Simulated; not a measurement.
# MoW: the cost of one run

Program: an electronic-structure code. Level of theory: DFT PBE, scalar-relativistic, plane waves, PAW. These are calculated values, not measurements.

**1. The structure to begin with**

Symmetry: P6/mmm, No. 191, hexagonal system. Conventional cell: a = 3.242 Å, b = 3.242 Å, c = 4.736 Å, α = 90.00°, β = 90.00°, γ = 120.00°. Around Mo (site symmetry 6/mmm) lie 2 W at 2.37 Å. Around W (site symmetry 6/mmm) lie 2 Mo at 2.37 Å.

As a file:

```cif
data_structure
_symmetry_space_group_name_H-M 'P6/mmm'
_symmetry_Int_Tables_number 191
_cell_length_a 3.2416
_cell_length_b 3.2416
_cell_length_c 4.7356
_cell_angle_alpha 90.000
_cell_angle_beta 90.000
_cell_angle_gamma 120.000
_cell_volume 43.10
loop_
_atom_site_label
_atom_site_type_symbol
_atom_site_symmetry_multiplicity
_atom_site_Wyckoff_symbol
_atom_site_fract_x
_atom_site_fract_y
_atom_site_fract_z
_atom_site_occupancy
Mo1 Mo 1 a 0.00000 0.00000 0.00000 1
W1 W 1 b 0.00000 0.00000 0.50000 1
```

A structure generator made this guess: random cell by space group and Wyckoff sites (P6/mmm, No. 191). The dimensions are guesses.

**2. The guess as it stands, on a coarse mesh**

Input file input.yaml:

```yaml
crystal:
  lattice:
    - [3.24162972, 0.0, 0.0]
    - [-1.62081486, 2.80733369, 0.0]
    - [0.0, 0.0, 4.73564592]
  atoms:
    - { symbol: Mo, position: [0.0, 0.0, 0.0] }
    - { symbol: W, position: [0.0, 0.0, 0.5] }
basis:
  ecutwfc: 420
kpoints:
  mp_grid: { grid: [6, 6, 4] }
hamiltonian:
  xc: pbe
scf:
  occupations: { method: gaussian, width: 0.1 }
  lower_state_search: "off"
output:
  forces: true
  stress: true
  eigenvalues: true
```

The run is started by

```
$ dft run input.yaml --threads 1 --pin off --max-ram 2560MiB --backend cpu --events-out ev --progress --plain --runs-dir out
```

What time and memory should one allow on 1 thread of Arm Neoverse V1, shared host?

About 1.1 s, with a peak of 0.29 GiB.
